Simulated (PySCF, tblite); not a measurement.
# C5H9BS: geometry, infrared bands and NMR shifts

Aim: predict the infrared bands and NMR shifts of C5H9BS (`C#CBCCSC`).

Computed with tblite 0.8.0 and PySCF 2.14.0, with density-fitted response routines of our own, on a single molecule in the gas phase. Atoms count from 0, in the outputs and in this text.

## (1) Starting geometry

16 atoms, charge 0, multiplicity 1; geometry from: force field or distance geometry start.

Bonds of the start (Å): C0–C1 1.21, C1–B2 1.54, B2–C3 1.59, C3–C4 1.48, C4–S5 1.82, S5–C6 1.81, C0–H7 1.08, B2–H8 1.19, C3–H9 1.09, C3–H10 1.14, C4–H11 1.12, C4–H12 1.11, C6–H13 1.12, C6–H14 1.10, C6–H15 1.15.

## (2) Geometry optimisation with GFN2-xTB

What the job is given:

```
{"job": {"kind": "relax", "xc": "GFN2-xTB", "basis": "xTB"}, "charge": 0, "multiplicity": 1}
C      3.416700     0.953100     1.330800
C      2.667400     0.197900     0.746800
B      1.752500    -0.786000     0.001600
C      0.377000    -0.217600    -0.554600
C     -0.197100     0.901900     0.233900
S     -1.750300     1.368600    -0.598500
C     -2.967400     0.043400    -0.453000
H      4.068700     1.650300     1.833300
H      2.258800    -1.624500    -0.682200
H      0.513200     0.096700    -1.591400
H     -0.391200    -1.060100    -0.576600
H     -0.473200     0.537800     1.261200
H      0.434300     1.816300     0.271700
H     -3.733700     0.201300    -1.260700
H     -2.504100    -0.951500    -0.542100
H     -3.479300     0.148800     0.568400
```

Launch:

```sh
$ OMP_NUM_THREADS=1 python probes_run.py task.json out
```

This one command runs all jobs of the session in turn.

What it wrote:

```text
step      E/eV     max force
  0    -534.95292    2.015
  1    -535.19077    1.529
  2    -535.31341    1.786
  3    -535.32502    3.371
  4    -535.40319    0.524
  5    -535.42422    0.354
  6    -535.43713    0.404
  7    -535.44859    0.302
  8    -535.46119    0.269
  9    -535.47176    0.270
 10    -535.47935    0.221
 11    -535.48423    0.168
 12    -535.48770    0.162
 13    -535.49043    0.133
 14    -535.49287    0.121
 15    -535.49529    0.143
 16    -535.49783    0.155
 17    -535.50036    0.125
 18    -535.50251    0.101
 19    -535.50404    0.090
 20    -535.50517    0.073
 21    -535.50616    0.076
 22    -535.50711    0.069
 23    -535.50788    0.063
 24    -535.50845    0.063
 25    -535.50898    0.078
 26    -535.50955    0.076
 27    -535.51007    0.051
 28    -535.51047    0.048
 29    -535.51084    0.061
 30    -535.51136    0.079
 31    -535.51209    0.084
 32    -535.51289    0.075
 33    -535.51356    0.069
 34    -535.51418    0.090
 35    -535.51501    0.123
 36    -535.51635    0.130
 37    -535.51802    0.107
 38    -535.51951    0.102
 39    -535.52084    0.097
 40    -535.52211    0.124
 41    -535.52331    0.103
 42    -535.52430    0.081
 43    -535.52498    0.067
 44    -535.52547    0.104
 45    -535.52614    0.118
 46    -535.52687    0.081
 47    -535.52778    0.033
 48    -535.52792    0.040
 49    -535.52828    0.040
 50    -535.52875    0.052
 51    -535.52942    0.061
 52    -535.53011    0.061
 53    -535.53078    0.078
 54    -535.53140    0.064
 55    -535.53194    0.054
 56    -535.53234    0.036
 57    -535.53262    0.044
 58    -535.53288    0.050
 59    -535.53311    0.037
 60    -535.53324    0.063
 61    -535.53341    0.029
 62    -535.53353    0.021
 63    -535.53364    0.025
 64    -535.53376    0.029
 65    -535.53394    0.028
 66    -535.53413    0.026
 67    -535.53428    0.026
 68    -535.53439    0.024
 69    -535.53453    0.029
 70    -535.53473    0.037
 71    -535.53499    0.044
 72    -535.53526    0.042
 73    -535.53552    0.042
 74    -535.53584    0.050
 75    -535.53631    0.071
 76    -535.53689    0.074
 77    -535.53734    0.043
 78    -535.53758    0.034
 79    -535.53776    0.033
 80    -535.53801    0.052
 81    -535.53833    0.093
 82    -535.53862    0.042
 83    -535.53883    0.023
 84    -535.53892    0.020
 85    -535.53898    0.025
 86    -535.53911    0.035
 87    -535.53923    0.029
 88    -535.53934    0.027
 89    -535.53943    0.025
 90    -535.53952    0.021
 91    -535.53961    0.020
 92    -535.53970    0.019
 93    -535.53978    0.024
 94    -535.53985    0.025
 95    -535.53992    0.022
 96    -535.54000    0.019
 97    -535.54008    0.019
 98    -535.54017    0.026
 99    -535.54027    0.029
100    -535.54038    0.030
101    -535.54050    0.031
102    -535.54061    0.025
103    -535.54078    0.028
104    -535.54098    0.032
105    -535.54133    0.042
106    -535.54146    0.057
107    -535.54158    0.080
108    -535.54179    0.036
109    -535.54213    0.080
110    -535.54241    0.083
111    -535.54255    0.035
112    -535.54259    0.016
113    -535.54261    0.015
114    -535.54262    0.011
115    -535.54264    0.011
116    -535.54266    0.013
117    -535.54267    0.013
118    -535.54268    0.012
119    -535.54271    0.010
```

Along the way: (not every step is listed)

| step | energy from step 0 (eV) | largest force (eV/Å) |
| --- | --- | --- |
| 0 | 0.0000 | 2.0152 |
| 1 | -0.2379 | 1.5286 |
| 2 | -0.3605 | 1.7863 |
| 3 | -0.3721 | 3.3708 |
| 4 | -0.4503 | 0.5241 |
| 5 | -0.4713 | 0.3536 |
| 6 | -0.4842 | 0.4040 |
| 7 | -0.4957 | 0.3016 |
| 8 | -0.5083 | 0.2687 |
| 18 | -0.5496 | 0.1006 |
| 28 | -0.5576 | 0.0481 |
| 38 | -0.5666 | 0.1020 |
| 48 | -0.5750 | 0.0397 |
| 58 | -0.5800 | 0.0499 |
| 68 | -0.5815 | 0.0240 |
| 78 | -0.5847 | 0.0345 |
| 88 | -0.5864 | 0.0272 |
| 98 | -0.5873 | 0.0262 |
| 108 | -0.5889 | 0.0361 |
| 114 | -0.5897 | 0.0111 |
| 115 | -0.5897 | 0.0112 |
| 116 | -0.5897 | 0.0132 |
| 117 | -0.5898 | 0.0132 |
| 118 | -0.5898 | 0.0123 |
| 119 | -0.5898 | 0.0097 |

Distances of close pairs at the start and the end, largest changes first:

```csv
bond,before (Å),after (Å),change (Å)
C6–H15,1.147,1.087,-0.061
C3–H10,1.140,1.095,-0.046
C6–H13,1.125,1.085,-0.040
C1–B2,1.536,1.500,-0.036
C3–C4,1.485,1.520,+0.036
C4–H11,1.124,1.091,-0.034
C0–H7,1.079,1.052,-0.026
C4–H12,1.112,1.089,-0.023
```

The next job starts from the end point, and lists it.

## (3) Infrared spectrum with GFN2-xTB

What the job is given:

```
{"job": {"kind": "ir", "xc": "GFN2-xTB", "basis": "xTB"}, "charge": 0, "multiplicity": 1}
C      3.186676     0.910347     1.564929
C      2.578409     0.203950     0.799119
B      1.834473    -0.674324    -0.163161
C      0.394941    -0.285117    -0.680773
C     -0.233597     0.943380    -0.042456
S     -1.810464     1.443065    -0.822921
C     -2.879917     0.073302    -0.295461
H      3.718380     1.524655     2.233630
H      2.331848    -1.663052    -0.548925
H      0.463287    -0.118526    -1.761958
H     -0.276281    -1.142012    -0.566170
H     -0.430387     0.789149     1.019188
H      0.412381     1.813138    -0.154997
H     -3.896642     0.360812    -0.540986
H     -2.617258    -0.836579    -0.828279
H     -2.783448    -0.065761     0.777813
```

What it wrote:

```text
mode    cm-1     km/mol
  1      23.5      1.54
  2      75.9      1.48
  3      81.2      0.66
  4     103.0      2.74
  5     148.6      0.53
  6     211.8      3.82
  7     247.9      0.88
  8     262.1      0.29
  9     315.2      0.68
 10     504.5      1.63
 11     569.3      0.88
 12     660.1     22.63
 13     683.6      3.52
 14     718.0      2.46
 15     738.9     20.45
 16     753.4    108.94
 17     823.0      6.80
 18     850.2     37.46
 19     922.2      8.40
 20     941.3      0.52
 21     955.7      4.53
 22    1079.3     18.59
 23    1083.9      2.77
 24    1169.3    180.64
 25    1214.7     11.85
 26    1244.7      7.69
 27    1294.4     41.34
 28    1317.2      2.25
 29    1443.9      8.08
 30    1445.7      1.84
 31    1454.2     11.73
 32    1460.2      4.64
 33    2191.9     48.86
 34    2626.5    130.23
 35    2929.7     16.03
 36    2957.9     14.16
 37    2971.3     25.85
 38    3007.4     11.27
 39    3017.8     13.32
 40    3022.3     12.55
 41    3063.3      5.82
 42    3359.2      0.10
```

The strongest bands and the atoms that carry them (share of the mass-weighted mode):

```
cm⁻¹  km/mol                                  atoms
 660    22.6                       H7 77 %, C0 14 %
 753   108.9     B2 14 %, H8 13 %, C4 12 %, S5 11 %
 850    37.5  H11 16 %, H12 15 %, C4 14 %, H10 10 %
1169   180.6              B2 63 %, H8 13 %, C3 13 %
1294    41.3   H10 27 %, C3 21 %, H12 16 %, H9 15 %
2192    48.9                       C1 57 %, C0 33 %
2626   130.2                                H8 92 %
2971    25.9                               H11 91 %
```

## (4) Shielding tensors: PBE0/pcSseg-1

The job, as its differences from that of step 3:

```diff
@@ -1,2 +1,2 @@
-{"job": {"kind": "ir", "xc": "GFN2-xTB", "basis": "xTB"}, "charge": 0, "multiplicity": 1}
+{"job": {"kind": "nmr", "xc": "PBE0", "basis": "pcSseg-1"}, "charge": 0, "multiplicity": 1}
 C      3.186676     0.910347     1.564929
```

With the program's defaults for keys left out, this is: GIAO PBE0/pcSseg-1 NMR shielding, non-relativistic, gas phase.

What it wrote:

```text
coarse grid: 13720 points
cycle   1  E = -618.3595545786  dE =  5.945e-01  |g| = 4.094e-01  |ddm| = 3.547e+00
cycle   2  E = -618.3493290008  dE =  1.023e-02  |g| = 4.639e-01  |ddm| = 8.962e-01
cycle   3  E = -618.3991169797  dE = -4.979e-02  |g| = 1.739e-01  |ddm| = 4.662e-01
cycle   4  E = -618.4066688122  dE = -7.552e-03  |g| = 3.602e-02  |ddm| = 1.366e-01
cycle   5  E = -618.4069886209  dE = -3.198e-04  |g| = 1.002e-02  |ddm| = 3.764e-02
cycle   6  E = -618.4070145537  dE = -2.593e-05  |g| = 3.025e-03  |ddm| = 1.436e-02
cycle   7  E = -618.4070166188  dE = -2.065e-06  |g| = 6.277e-04  |ddm| = 3.116e-03
final grid: 127344 points
cycle   8  E = -618.4512728952  dE = -3.333e-05  |g| = 8.823e-03  |ddm| = 2.955e-02
cycle   9  E = -618.4512621874  dE =  1.071e-05  |g| = 1.098e-02  |ddm| = 1.734e-02
cycle  10  E = -618.4512923312  dE = -3.014e-05  |g| = 9.637e-04  |ddm| = 1.037e-02
cycle  11  E = -618.4512925263  dE = -1.950e-07  |g| = 4.734e-04  |ddm| = 1.172e-03
cycle  12  E = -618.4512925806  dE = -5.429e-08  |g| = 1.444e-04  |ddm| = 3.966e-04
cycle  13  E = -618.4512925858  dE = -5.254e-09  |g| = 2.954e-05  |ddm| = 1.277e-04
cycle  14  E = -618.4512925860  dE = -2.126e-10  |g| = 9.134e-06  |ddm| = 3.483e-05
converged SCF energy = -618.4512925860

GIAO shielding tensors (ppm)
atom      isotropic    diamagn.    paramagn.     s11        s22        s33       span
  0 C       46.491     261.260    -214.769      1.791     21.250    116.431    114.640
  1 C       89.028     255.150    -166.122    -16.568    -10.985    294.637    311.204
  2 B       27.959     191.570    -163.611    -52.645     10.715    125.806    178.451
  3 C      149.935     252.413    -102.478    108.999    167.510    173.297     64.298
  4 C      147.988     249.613    -101.625    131.998    139.464    172.503     40.505
  5 S      528.007    1055.895    -527.888    428.582    443.353    712.086    283.504
  6 C      167.613     250.696     -83.083    147.668    167.217    187.955     40.287
  7 H       26.628      33.065      -6.437     24.489     25.289     30.107      5.618
  8 H       24.683      27.579      -2.896     20.856     25.755     27.438      6.582
  9 H       30.389      30.608      -0.219     26.502     29.174     35.490      8.988
 10 H       29.487      32.565      -3.079     24.374     30.500     33.586      9.212
 11 H       29.105      33.014      -3.909     23.330     29.473     34.512     11.182
 12 H       28.803      32.077      -3.274     22.592     27.918     35.900     13.309
 13 H       29.704      28.206       1.498     24.761     26.567     37.783     13.021
 14 H       29.178      30.746      -1.568     23.481     28.043     36.011     12.530
 15 H       30.107      30.665      -0.557     25.462     27.795     37.065     11.603
```

Run time: 45 s. Hardware: 1 thread of Arm Neoverse N1, shared host; peak memory 0.76 GiB.

Shifts follow as δ = σ(reference) − σ, with reference shieldings (ppm) from runs at the same level and on the same kind of geometry: 1H TMS 31.72, 13C TMS 186.9, 11B BF3·OEt2 100.1, 33S CS2 504. The references are single molecules in the gas phase. Atoms listed in one row are averaged.

```
        atoms                              environment  σ (ppm)  δ (ppm)  δ scaled to CDCl3
           C0                   terminal alkyne carbon     46.5    140.4              135.1
           C1                            alkyne carbon     89.0     97.9               93.6
           C4                      sp3 CH2 bonded to S    148.0     38.9               31.7
           C3                      sp3 CH2 bonded to B    149.9     37.0               34.2
           C6                methyl carbon bonded to S    167.6     19.3               12.5
           H8        hydrogen on a boron bonded to 2 C    24.68     7.03                  –
           H7     hydrogen on a terminal alkyne carbon    26.63     5.09               4.90
     H11, H12       hydrogen on an sp3 CH2 bonded to S    28.95     2.76               2.71
H13, H14, H15  hydrogen on a methyl carbon bonded to S    29.66     2.05               2.04
      H9, H10       hydrogen on an sp3 CH2 bonded to B    29.94     1.78               1.78
           B2                   boron bonded to 2 C, H     28.0     72.1                  –
           S5                           sulfide sulfur      528      -24                  –
```

The scaled column applies a straight-line fit of computed shieldings to shifts measured in CDCl3, with any fitted terms for Cl, Br or S neighbours (root-mean-square error 0.16 ppm for H, 1.9 ppm for C).

Charges from the same density, by scheme (e):

| atoms | Mulliken | IAO | Hirshfeld | ESP fit |
| --- | --- | --- | --- | --- |
| C0 | -0.20 | -0.17 | -0.06 | -0.40 |
| C1 | -0.07 | -0.13 | -0.11 | -0.10 |
| B2 | 0.36 | 0.15 | 0.18 | 0.31 |
| C3 | -0.44 | -0.40 | -0.14 | 0.16 |
| C4 | -0.34 | -0.32 | -0.07 | -0.21 |
| S5 | -0.06 | 0.06 | -0.03 | -0.21 |
| C6 | -0.39 | -0.51 | -0.12 | -0.52 |

Mayer bond orders: C0–C1 2.47, C1–B2 1.08, B2–C3 0.97, C3–C4 1.01, C4–S5 1.02, S5–C6 1.00.

## (5) Summary of results

| quantity | value |
| --- | --- |
| strongest single infrared mode (GFN2-xTB) | 1169 cm⁻¹, 181 km/mol |
| zero-point energy (GFN2-xTB) | 77.1 kcal/mol |
| 13C shifts against TMS (PBE0/pcSseg-1) | 140.4, 97.9, 38.9, 37.0, 19.3 ppm |
| 1H shifts against TMS (PBE0/pcSseg-1, means over atoms taken as alike) | 7.03, 5.09, 2.76, 2.05, 1.78 ppm |
| 11B shifts against BF3·OEt2 (PBE0/pcSseg-1) | 72.1 ppm |
| 33S shifts against CS2 (PBE0/pcSseg-1) | -24 ppm |

**Reading.** Over 119 steps the energy fell by 0.590 eV; of the close pairs, C6–H15 changed most, 1.147 to 1.087 Å. All 42 modes are real, so the xTB geometry is a minimum. The strongest single mode, at 1169 cm⁻¹, moves mainly B2. Unscaled tight-binding wavenumbers are off by several per cent, some by more. Its intensities can rank the bands wrongly. At PBE0/pcSseg-1: The largest span, 311 ppm, is at C1, where the paramagnetic term is -166 ppm.
